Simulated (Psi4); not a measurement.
# MP2/def2-TZVP (core potential) run of CH4Cd (CdMeH)

Aim: the vertical ionisation energy of CH4Cd (CdMeH) at MP2/def2-TZVP (core potential), from 2 runs. 

The results are computed with Psi4 1.11.

## Step 1: The structure to begin with

CH4Cd has 6 atoms, charge 0, and is taken as a singlet. As SMILES, `[H][Cd][CH3]`. The shape comes from GFN2-xTB, which is rough for such elements, and wasn't checked as a minimum.

Bond lengths: Cd1–C2 2.176 Å, C2–H3 1.090 Å, C2–H4 1.091 Å, C2–H5 1.091 Å, Cd1–H6 1.719 Å. Angles: Cd1–C2–H3 112.6°, Cd1–C2–H4 112.1°, Cd1–C2–H5 111.3°, C2–Cd1–H6 177.4°, H3–C2–H4 106.8°, H3–C2–H5 106.8°, H4–C2–H5 106.9°.

## Step 2: A single-point energy at MP2/def2-TZVP (core potential)

Contents of ch4cd.py:

```python
import psi4

psi4.set_memory('1600 MB')
psi4.set_num_threads(1)
psi4.set_output_file('output.dat', False)

geom = psi4.geometry("""
Cd    -0.000800     0.032510    -1.368910
C      0.005670     0.005380     0.807370
H     -0.440930     0.901040     1.239670
H      1.014920    -0.070240     1.213800
H     -0.556200    -0.845730     1.194800
H     -0.022660    -0.022960    -3.086740
symmetry c1
no_reorient
no_com
""")

options = {'basis': 'def2-TZVP', 'puream': True, 'e_convergence': 1e-09, 'd_convergence': 1e-08, 'scf_type': 'pk', 'num_frozen_docc': 1, 'mp2_type': 'conv'}
psi4.set_options(options)

result = psi4.energy("mp2")
print(f'mp2 energy: {result:.10f} Eh')
for k, v in sorted(psi4.core.scalar_variables().items()):
    print(f'{k:45s} {v:18.10f}')
```

The run is started by

```
$ python ch4cd.py
```

output.dat, shortened:

```text
[...]
    !!!  WARNING: ECP capability is in beta. Please check occupations closely.  !!!
[...]
  Running in c1 symmetry.
[...]
  Nuclear repulsion =   57.586481657519464
[...]
  Multiplicity = 1
[...]
  Nalpha       = 15
  Nbeta        = 15
[...]
    Number of basis functions: 95
[...]
   @RHF iter   1:  -206.90553131125532   -1.06115e+00   4.91525e-03 ADIIS/DIIS
[...]
   @RHF iter  11:  -207.03891496476405   -5.76961e-12   4.64702e-09 DIIS
[...]
    Orbital Energies [Eh]
    ---------------------
    Doubly Occupied:
       1A    -11.192326     2A     -4.828138     3A     -3.196436
       4A     -3.196434     5A     -3.190246     6A     -0.902768
       7A     -0.748816     8A     -0.748792     9A     -0.745110
      10A     -0.742728    11A     -0.742641    12A     -0.521376
      13A     -0.521119    14A     -0.420971    15A     -0.358785
[...]
  @RHF Final Energy:  -207.03891496476405
   => Energetics <=
    Nuclear Repulsion Energy =             57.5864816575194638
    One-Electron Energy =                -465.1374205737597549
    Two-Electron Energy =                 200.5120239514762375
    Total Energy =                       -207.0389149647640465
[...]
 Multipole Moments:
 ------------------------------------------------------------------------------------
     Multipole            Electronic (a.u.)      Nuclear  (a.u.)        Total (a.u.)
 ------------------------------------------------------------------------------------
 L = 1.  Multiply by 2.5417464519 to convert [e a0] to [Debye]
 Dipole X            :         -0.0136186            0.0248499            0.0112313
 Dipole Y            :         -1.1711035            1.2180986            0.0469951
 Dipole Z            :         41.6645648          -41.5219128            0.1426520
 Magnitude           :                                                    0.1506130
[...]
	SCS-MP2 Total Energy (a.u.)        :  -207.69161510063117
	SOS-MP2 Total Energy (a.u.)        :  -207.62073889804105
	SCSN-MP2 Total Energy (a.u.)       :  -207.41314131444000
[...]
	SOS-PI-MP2 Total Energy (a.u.)     :  -207.71770955358721
[...]
	MP2 Total Energy (a.u.)            :  -207.73639685026532
[...]
```

Standard output:

```text
Memory set to   1.490 GiB by Python driver.
  Threads set to 1 by Python driver.
mp2 energy: -207.7363968503 Eh
CURRENT CORRELATION ENERGY                         -0.6974818855
CURRENT ENERGY                                   -207.7363968503
CURRENT REFERENCE ENERGY                         -207.0389149648
DD SOLVATION ENERGY                                 0.0000000000
HF KINETIC ENERGY                                 104.6134257620
HF POTENTIAL ENERGY                              -311.6523407268
HF TOTAL ENERGY                                  -207.0389149648
HF VIRIAL RATIO                                     2.9790855089
MP2 CORRELATION ENERGY                             -0.6974818855
MP2 DOUBLES ENERGY                                 -0.6974818855
MP2 OPPOSITE-SPIN CORRELATION ENERGY               -0.4848532777
MP2 SAME-SPIN CORRELATION ENERGY                   -0.2126286078
MP2 SINGLES ENERGY                                  0.0000000000
MP2 TOTAL ENERGY                                 -207.7363968503
NUCLEAR REPULSION ENERGY                           57.5864816575
ONE-ELECTRON ENERGY                              -465.1374205738
PCM POLARIZATION ENERGY                             0.0000000000
PE ENERGY                                           0.0000000000
SCF ITERATION ENERGY                             -207.0389149648
SCF ITERATIONS                                     11.0000000000
SCF TOTAL ENERGY                                 -207.0389149648
SCS(N)-MP2 CORRELATION ENERGY                      -0.3742263497
SCS(N)-MP2 TOTAL ENERGY                          -207.4131413144
SCS-MP2 CORRELATION ENERGY                         -0.6527001359
SCS-MP2 TOTAL ENERGY                             -207.6916151006
SCS-MP2-VDW CORRELATION ENERGY                     -0.7269264994
SCS-MP2-VDW TOTAL ENERGY                         -207.7658414641
SOS-MP2 CORRELATION ENERGY                         -0.5818239333
SOS-MP2 TOTAL ENERGY                             -207.6207388980
SOS-PI-MP2 CORRELATION ENERGY                      -0.6787945888
SOS-PI-MP2 TOTAL ENERGY                          -207.7177095536
TWO-ELECTRON ENERGY                               200.5120239515
```

It took 3.9 s on 1 thread of AMD EPYC 9R45 (Zen 5), shared host; peak memory 0.53 GiB.

## Step 3: The doublet cation at the same level

Contents of job.json:

```json
{
  "schema_name": "qcschema_input",
  "schema_version": 1,
  "molecule": {
    "schema_name": "qcschema_molecule",
    "schema_version": 2,
    "symbols": ["Cd", "C", "H", "H", "H", "H"],
    "geometry": [-0.00151178, 0.061435, -2.58686499, 0.01071475, 0.01016673, 1.52570818, -0.83323694, 1.70271883, 2.34263678, 1.91792084, -0.13273436, 2.29374957, -1.05106567, -1.59819808, 2.25784477, -0.04282119, -0.04338811, -5.83309322],
    "molecular_charge": 1,
    "molecular_multiplicity": 2,
    "fix_symmetry": "c1"
  },
  "driver": "energy",
  "model": {
    "method": "mp2",
    "basis": "def2-TZVP"
  },
  "keywords": {
    "reference": "uhf",
    "puream": true,
    "e_convergence": 1e-09,
    "d_convergence": 1e-08,
    "scf_type": "pk",
    "num_frozen_docc": 1,
    "mp2_type": "conv",
    "maxiter": 200
  }
}
```

The run is started by

```
$ psi4 --qcschema job.json -n 1 --memory 1600MB
```

stdout, shortened:

```text
[...]
                   'protocols': {'error_correction': {'default_policy': True, 'policies': None},
                                 'native_files': 'none',
[...]
    !!!  WARNING: ECP capability is in beta. Please check occupations closely.  !!!
[...]
  Running in c1 symmetry.
[...]
  Nuclear repulsion =   57.586481677933961
[...]
  Multiplicity = 2
[...]
  Nalpha       = 15
  Nbeta        = 14
[...]
    Number of basis functions: 95
[...]
   @UHF iter   1:  -206.50264348321093   -7.16993e-01   5.46310e-03 ADIIS/DIIS
[...]
   @UHF iter  26:  -206.73318039685103   -4.32010e-12   6.28844e-09 DIIS
[...]
   @S^2 Observed:                8.039553568E-01
[...]
  @UHF Final Energy:  -206.73318039685103
   => Energetics <=
    Nuclear Repulsion Energy =             57.5864816779339606
    One-Electron Energy =                -457.2670046537624557
    Two-Electron Energy =                 192.9473425789774410
    Total Energy =                       -206.7331803968510258
  UHF NO Occupations:
  HONO-2 :   13  A 1.9985142
  HONO-1 :   14  A 1.9753676
[...]
 Multipole Moments:
 ------------------------------------------------------------------------------------
     Multipole            Electronic (a.u.)      Nuclear  (a.u.)        Total (a.u.)
 ------------------------------------------------------------------------------------
 L = 1.  Multiply by 2.5417464519 to convert [e a0] to [Debye]
 Dipole X            :         -0.0242884            0.0370626            0.0127742
 Dipole Y            :          0.4245036           -0.4090634            0.0154402
 Dipole Z            :        -20.4094239           22.0349573            1.6255334
 Magnitude           :                                                    1.6256569
[...]
	SCS-MP2 Total Energy (a.u.)        :  -207.34166488871199
	SOS-MP2 Total Energy (a.u.)        :  -207.27525690181750
	SCSN-MP2 Total Energy (a.u.)       :  -207.08381456765397
[...]
	SOS-PI-MP2 Total Energy (a.u.)     :  -207.36560298597857
[...]
	MP2 Total Energy (a.u.)            :  -207.38413477833990
[...]
```

The result, in JSON:

```text
{
 "driver": "energy",
 "model": {
  "method": "mp2",
  "basis": "def2-TZVP"
 },
 "success": true,
 "return_result": -207.3841347783399,
 "properties": {
  "calcinfo_nbasis": 95,
  "calcinfo_nmo": 95,
  "calcinfo_nalpha": 15,
  "calcinfo_nbeta": 14,
  "calcinfo_natom": 6,
  "nuclear_repulsion_energy": 57.58648167793396,
  "return_energy": -207.3841347783399,
  "scf_one_electron_energy": -457.26700465376246,
  "scf_two_electron_energy": 192.94734257897744,
  "scf_dipole_moment": [0.012774172015064159, 0.015440227392532813, 1.6255333881708154],
  "scf_total_energy": -206.73318039685103,
  "scf_iterations": 26,
  "mp2_same_spin_correlation_energy": -0.19922396068349224,
  "mp2_opposite_spin_correlation_energy": -0.45173042080539294,
  "mp2_singles_energy": 0.0,
  "mp2_doubles_energy": -0.6509543814888852,
  "mp2_correlation_energy": -0.650954381488873,
  "mp2_total_energy": -207.3841347783399
 }
}
```

Run time: 5.1 s. Hardware: 1 thread of AMD EPYC 9R45 (Zen 5), shared host; peak memory 0.54 GiB.

## Step 4: What came out

Level: MP2/def2-TZVP (core potential), 1 core orbital frozen.

| quantity | value |
| --- | --- |
| singlet CH4Cd: total energy | -207.73640 Eh |
| singlet CH4Cd: HOMO energy (Hartree–Fock orbitals) | -9.76 eV |
| singlet CH4Cd: LUMO energy (Hartree–Fock orbitals) | 1.77 eV |
| singlet CH4Cd: HOMO–LUMO gap (Hartree–Fock orbitals) | 11.53 eV |
| singlet CH4Cd: correlation energy (1 core orbital frozen) | -697.5 mEh |
| doublet cation: total energy | -207.38413 Eh |
| doublet cation: HOMO energy (Hartree–Fock orbitals) (highest over α and β) | -16.02 eV |
| doublet cation: LUMO energy (Hartree–Fock orbitals) (lowest over α and β) | -7.16 eV |
| doublet cation: correlation energy (1 core orbital frozen) | -651.0 mEh |
| doublet cation: ⟨S²⟩ | 0.804 |
| vertical ionisation energy (to the doublet cation) | 9.586 eV |

In words: The vertical ionisation energy comes to 9.59 eV (221 kcal/mol).
